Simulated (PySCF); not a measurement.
**SeF6 (selenium hexafluoride) at 6 levels**

Aim: a comparison of 6 runs (HF/STO-3G, HF/def2-SVP, B3LYP/6-31G*, PBE0/def2-SVP, PBE/def2-SVPD) of SeF6 (selenium hexafluoride). The job is set up through a Python script.

The calculation is run with PySCF 2.14.0.

## 1. The structure to begin with

SeF6 has 7 atoms, charge 0, and is taken as a singlet. As SMILES, `F[Se](F)(F)(F)(F)F`. The coordinates come from a PBE0-D4/def2-TZVP relaxation.

Bond lengths: F1–Se2 1.689 Å, Se2–F3 1.689 Å, Se2–F4 1.689 Å, Se2–F5 1.689 Å, Se2–F6 1.689 Å, Se2–F7 1.689 Å. Some angles: F1–Se2–F3 90.0°, F1–Se2–F4 90.0°, F1–Se2–F5 90.0°, F1–Se2–F6 180.0°, F1–Se2–F7 90.0°, F3–Se2–F4 90.0°, F3–Se2–F5 180.0°, F3–Se2–F6 90.0°, F3–Se2–F7 90.0°, F4–Se2–F5 90.0°.

## 2. Energy and gradient at HF/STO-3G (run 1)

Input file geometry.xyz:

```xyz
7
F6Se
F     -0.496650    -1.587690    -0.291300
Se     0.000010    -0.000010    -0.000010
F      1.393230    -0.575520     0.761570
F     -0.815150    -0.016350     1.479020
F     -1.393250     0.575530    -0.761490
F      0.496640     1.587700     0.291240
F      0.815180     0.016330    -1.479030
```

Input file calc.py:

```python
# selenium hexafluoride
import pyscf.grad
from pyscf import gto, scf

mol = gto.M(
    atom='geometry.xyz',
    basis='sto-3g',
    max_memory=1860,
    verbose=4,
)

mf = scf.RHF(mol)
mf.conv_tol = 1e-10
mf.kernel()
if not mf.converged:
    mf = mf.newton().run(mf.mo_coeff, mf.mo_occ)

etot = mf.e_tot
print('Final energy', etot)
grad = mf.Gradients().kernel()
mf.analyze()
```

The run is started by

```
$ OMP_NUM_THREADS=1 python calc.py
```

Output:

```text
PySCF version 2.14.0

[... 55 lines left out ...]
converged SCF energy = -2961.35001835149
[... 18 lines left out ...]
Two-electron Energy =                 2007.078307281552270
[... 6 lines left out ...]
MO #3   energy= -54.0275742805685  occ= 2
[... 4 lines left out ...]
MO #8   energy= -25.8968562633126  occ= 2
[... 4 lines left out ...]
MO #13  energy= -6.57032176974798  occ= 2
[... 4 lines left out ...]
MO #18  energy= -2.19278926137151  occ= 2
[... 4 lines left out ...]
MO #23  energy= -1.53981610817301  occ= 2
[... 4 lines left out ...]
MO #28  energy= -0.715401864579144 occ= 2
[... 4 lines left out ...]
MO #33  energy= -0.53838985757314  occ= 2
[... 4 lines left out ...]
MO #38  energy= -0.486875049616371 occ= 2
[... 4 lines left out ...]
MO #43  energy= -0.416555483072162 occ= 2
[... 4 lines left out ...]
MO #48  energy= 0.443412271357761  occ= 0
[... 19 lines left out ...]
pop of  1 Se 4pz          0.95423
pop of  1 Se 3dxy         2.00000
pop of  1 Se 3dyz         2.00000
pop of  1 Se 3dz^2        2.00000
pop of  1 Se 3dxz         2.00000
pop of  1 Se 3dx2-y2      2.00000
pop of  2 F 1s            1.99997
pop of  2 F 2s            1.93296
pop of  2 F 2px           1.60770
pop of  2 F 2py           1.90632
pop of  2 F 2pz           1.86016
pop of  3 F 1s            1.99997
pop of  3 F 2s            1.93296
pop of  3 F 2px           1.84450
pop of  3 F 2py           1.96771
pop of  3 F 2pz           1.56198
pop of  4 F 1s            1.99997
pop of  4 F 2s            1.93296
pop of  4 F 2px           1.60767
pop of  4 F 2py           1.90631
pop of  4 F 2pz           1.86020
pop of  5 F 1s            1.99997
pop of  5 F 2s            1.93296
pop of  5 F 2px           1.92201
pop of  5 F 2py           1.50015
pop of  5 F 2pz           1.95202
pop of  6 F 1s            1.99997
pop of  6 F 2s            1.93296
pop of  6 F 2px           1.84449
pop of  6 F 2py           1.96771
pop of  6 F 2pz           1.56197
 ** Mulliken atomic charges  **
charge of    0F =     -0.30711
charge of    1Se =      1.84267
charge of    2F =     -0.30711
charge of    3F =     -0.30712
charge of    4F =     -0.30711
charge of    5F =     -0.30711
charge of    6F =     -0.30711
Dipole moment(X, Y, Z, Debye):  0.00015, -0.00014, -0.00017
```

Wall time 3 s (1 thread of Arm Neoverse V2, shared host); peak memory 0.12 GiB.

## 3. Energy and forces at HF/def2-SVP (run 2)

Input file calc.py:

```python
import pyscf.grad
from pyscf import gto, scf

mol = gto.M(
    atom=[
    ('F', (-0.496650, -1.587690, -0.291300)),
    ('Se', (0.000010, -0.000010, -0.000010)),
    ('F', (1.393230, -0.575520, 0.761570)),
    ('F', (-0.815150, -0.016350, 1.479020)),
    ('F', (-1.393250, 0.575530, -0.761490)),
    ('F', (0.496640, 1.587700, 0.291240)),
    ('F', (0.815180, 0.016330, -1.479030)),
],
    verbose=3,
    charge=0,
    max_memory=1860,
    basis='def2-svp',
)

mf = scf.RHF(mol)
mf.conv_tol = 1e-10
mf.kernel()
if not mf.converged:
    mf = mf.newton().run(mf.mo_coeff, mf.mo_occ)

e_final = mf.e_tot
print(f'total energy: {e_final:.8f} hartree')
grad = mf.Gradients().kernel()
dip = mf.dip_moment()
pop, q = mf.mulliken_pop()
```

The run is started by

```
$ OMP_NUM_THREADS=1 python calc.py
```

Output:

```text
converged SCF energy = -2995.5284879251
total energy: -2995.52848793 hartree
[... 10 lines left out ...]
Dipole moment(X, Y, Z, Debye):  0.00014, -0.00016, -0.00018
[... 85 lines left out ...]
pop of  4 F 3dyz          0.00069
pop of  4 F 3dz^2         0.00091
pop of  4 F 3dxz          0.00257
pop of  4 F 3dx2-y2       0.00190
pop of  5 F 1s            1.99145
pop of  5 F 2s            1.13013
pop of  5 F 3s            0.84300
pop of  5 F 2px           1.17267
pop of  5 F 2py           0.95052
pop of  5 F 2pz           1.18848
pop of  5 F 3px           0.73257
pop of  5 F 3py           0.63264
pop of  5 F 3pz           0.73968
pop of  5 F 3dxy          0.00210
pop of  5 F 3dyz          0.00154
pop of  5 F 3dz^2         0.00119
pop of  5 F 3dxz          0.00023
pop of  5 F 3dx2-y2       0.00288
pop of  6 F 1s            1.99145
pop of  6 F 2s            1.13013
pop of  6 F 3s            0.84300
pop of  6 F 2px           1.13185
pop of  6 F 2py           1.19674
pop of  6 F 2pz           0.98308
pop of  6 F 3px           0.71421
pop of  6 F 3py           0.74339
pop of  6 F 3pz           0.64728
pop of  6 F 3dxy          0.00036
pop of  6 F 3dyz          0.00109
pop of  6 F 3dz^2         0.00289
pop of  6 F 3dxz          0.00311
pop of  6 F 3dx2-y2       0.00049
 ** Mulliken atomic charges  **
charge of    0F =     -0.38908
charge of    1Se =      2.33448
charge of    2F =     -0.38908
charge of    3F =     -0.38908
charge of    4F =     -0.38908
charge of    5F =     -0.38908
charge of    6F =     -0.38908
```

Run time: 13 s. Hardware: 1 thread of Arm Neoverse V2, shared host; peak memory 0.29 GiB.

Runs 3 to 4 aren't shown in full; the table further down has their settings and results.

## 4. Energy and gradient at B3LYP/6-31G(d) (Cartesian functions) (run 5)

Input file calc.py:

```python
# selenium hexafluoride
import pyscf.grad
from pyscf import gto, dft

system = gto.Mole()
system.atom = '''
F     -0.938532    -3.000299    -0.550477
Se     0.000019    -0.000019    -0.000019
F      2.632823    -1.087575     1.439159
F     -1.540410    -0.030897     2.794943
F     -2.632861     1.087594    -1.439008
F      0.938514     3.000318     0.550364
F      1.540467     0.030859    -2.794962
'''
system.cart = True
system.basis = '6-31g*'
system.max_memory = 1860
system.verbose = 4
system.unit = 'bohr'
system.build()

mf = dft.RKS(system)
mf.xc = 'b3lyp'
mf.grids.level = 5
mf.conv_tol = 1e-10
mf.kernel()
if not mf.converged:
    mf = mf.newton().run(mf.mo_coeff, mf.mo_occ)

etot = mf.e_tot
print('E = %.10f Eh' % etot)
grad = mf.Gradients().kernel()
dip = mf.dip_moment()
pop, q = mf.mulliken_pop()
```

The run is started by

```
$ OMP_NUM_THREADS=1 python calc.py
```

Output:

```text
PySCF version 2.14.0

[... 74 lines left out ...]
converged SCF energy = -3000.21524416838
[... 15 lines left out ...]
Dipole moment(X, Y, Z, Debye):  0.00010, -0.00011, -0.00013
[... 94 lines left out ...]
pop of  4  F 3dyz         0.00145
pop of  4  F 3dzz         0.01813
pop of  5  F 1s           1.99313
pop of  5  F 2s           0.96942
pop of  5  F 3s           0.92291
pop of  5  F 2px          1.16075
pop of  5  F 2py          0.95531
pop of  5  F 2pz          1.17537
pop of  5  F 3px          0.71968
pop of  5  F 3py          0.56287
pop of  5  F 3pz          0.73084
pop of  5  F 3dxx         0.01428
pop of  5  F 3dxy         0.00423
pop of  5  F 3dxz         0.00074
pop of  5  F 3dyy         0.04448
pop of  5  F 3dyz         0.00324
pop of  5  F 3dzz         0.01253
pop of  6  F 1s           1.99313
pop of  6  F 2s           0.96942
pop of  6  F 3s           0.92291
pop of  6  F 2px          1.12300
pop of  6  F 2py          1.18301
pop of  6  F 2pz          0.98542
pop of  6  F 3px          0.69087
pop of  6  F 3py          0.73667
pop of  6  F 3pz          0.58585
pop of  6  F 3dxx         0.01910
pop of  6  F 3dxy         0.00092
pop of  6  F 3dxz         0.00596
pop of  6  F 3dyy         0.01168
pop of  6  F 3dyz         0.00242
pop of  6  F 3dzz         0.03941
 ** Mulliken atomic charges  **
charge of    0F =     -0.26975
charge of    1Se =      1.61853
charge of    2F =     -0.26975
charge of    3F =     -0.26976
charge of    4F =     -0.26976
charge of    5F =     -0.26976
charge of    6F =     -0.26975
```

Wall time 61 s (1 thread of Arm Neoverse V2, shared host); peak memory 1.3 GiB.

## 5. Energy and gradient at PBE/def2-SVPD (run 6)

Input file input.xyz:

```xyz
7

F     -0.496650    -1.587690    -0.291300
Se     0.000010    -0.000010    -0.000010
F      1.393230    -0.575520     0.761570
F     -0.815150    -0.016350     1.479020
F     -1.393250     0.575530    -0.761490
F      0.496640     1.587700     0.291240
F      0.815180     0.016330    -1.479030
```

Input file job.py:

```python
import pyscf.grad
from pyscf import gto, dft

mol = gto.Mole()
mol.atom = 'input.xyz'
mol.basis = 'def2-svpd'
mol.verbose = 3
mol.max_memory = 1860
mol.spin = 0
mol.build()

ks = dft.RKS(mol)
ks.xc = 'pbe'
ks.grids.level = 5
ks.conv_tol = 1e-10
ks.kernel()
if not ks.converged:
    ks = ks.newton().run(ks.mo_coeff, ks.mo_occ)

e_final = ks.e_tot
print(f'total energy: {e_final:.8f} hartree')
grad = ks.Gradients().kernel()
ks.analyze()
```

The run is started by

```
$ OMP_NUM_THREADS=1 python job.py
```

Output:

```text
converged SCF energy = -2998.89994170509
[... 25 lines left out ...]
MO #14  energy= -5.83486511504149  occ= 2
[... 14 lines left out ...]
MO #29  energy= -0.590947061189594 occ= 2
[... 14 lines left out ...]
MO #44  energy= -0.390070145227063 occ= 2
[... 14 lines left out ...]
MO #59  energy= 0.19079593955539   occ= 0
[... 14 lines left out ...]
MO #74  energy= 0.30132343865555   occ= 0
[... 14 lines left out ...]
MO #89  energy= 0.586002653020172  occ= 0
[... 14 lines left out ...]
MO #104 energy= 0.813622379754923  occ= 0
[... 14 lines left out ...]
MO #119 energy= 0.980197684057762  occ= 0
[... 14 lines left out ...]
MO #134 energy= 1.76585777835319   occ= 0
[... 14 lines left out ...]
MO #149 energy= 3.17262440897073   occ= 0
[... 14 lines left out ...]
MO #164 energy= 3.27439957575784   occ= 0
[... 14 lines left out ...]
MO #179 energy= 4.35013411355852   occ= 0
[... 8 lines left out ...]
Dipole moment(X, Y, Z, Debye):  0.00009, -0.00012, -0.00013
```

It took 2.1 min on 1 thread of Arm Neoverse V2, shared host; peak memory 2.5 GiB.

## 6. The series

```csv
run,level,integration grid,Cartesian functions,energy (Eh),dipole moment (D),HOMO energy (eV),LUMO energy (eV),wall time
1,HF/STO-3G,–,no,-2961.350018,0.00,-11.34,9.05,3 s
2,HF/def2-SVP,–,no,-2995.528488,0.00,-18.98,1.24,13 s
3,B3LYP/6-31G* (spherical functions),5,no,-3000.200128,0.00,-11.85,-3.48,56 s
4,PBE0/def2-SVP,5,no,-2998.895392,0.00,-12.60,-3.31,50 s
5,B3LYP/6-31G* (Cartesian functions),5,yes,-3000.215244,0.00,-11.86,-3.50,61 s
6,PBE/def2-SVPD,5,no,-2998.899942,0.00,-10.61,-4.85,2.1 min
```

## 7. Summary of results

| quantity | value |
| --- | --- |
| run 6: total energy | -2998.89994 Eh |
| run 6: dipole moment | 0.00 D |
| run 6: HOMO energy | -10.61 eV |
| run 6: LUMO energy | -4.85 eV |
| run 6: HOMO–LUMO gap | 5.76 eV |
| run 6: largest force on an atom | 1.913 eV/Å |

**Reading.** The HOMO–LUMO gap runs from 5.76 eV (PBE/def2-SVPD) to 20.38 eV (HF/STO-3G). The two ends differ in method and basis. Totals of different functionals can't be ranked against each other. In run 1 the basis is minimal, so the values are rough. All runs together took 5.1 min, the longest 2.1 min.
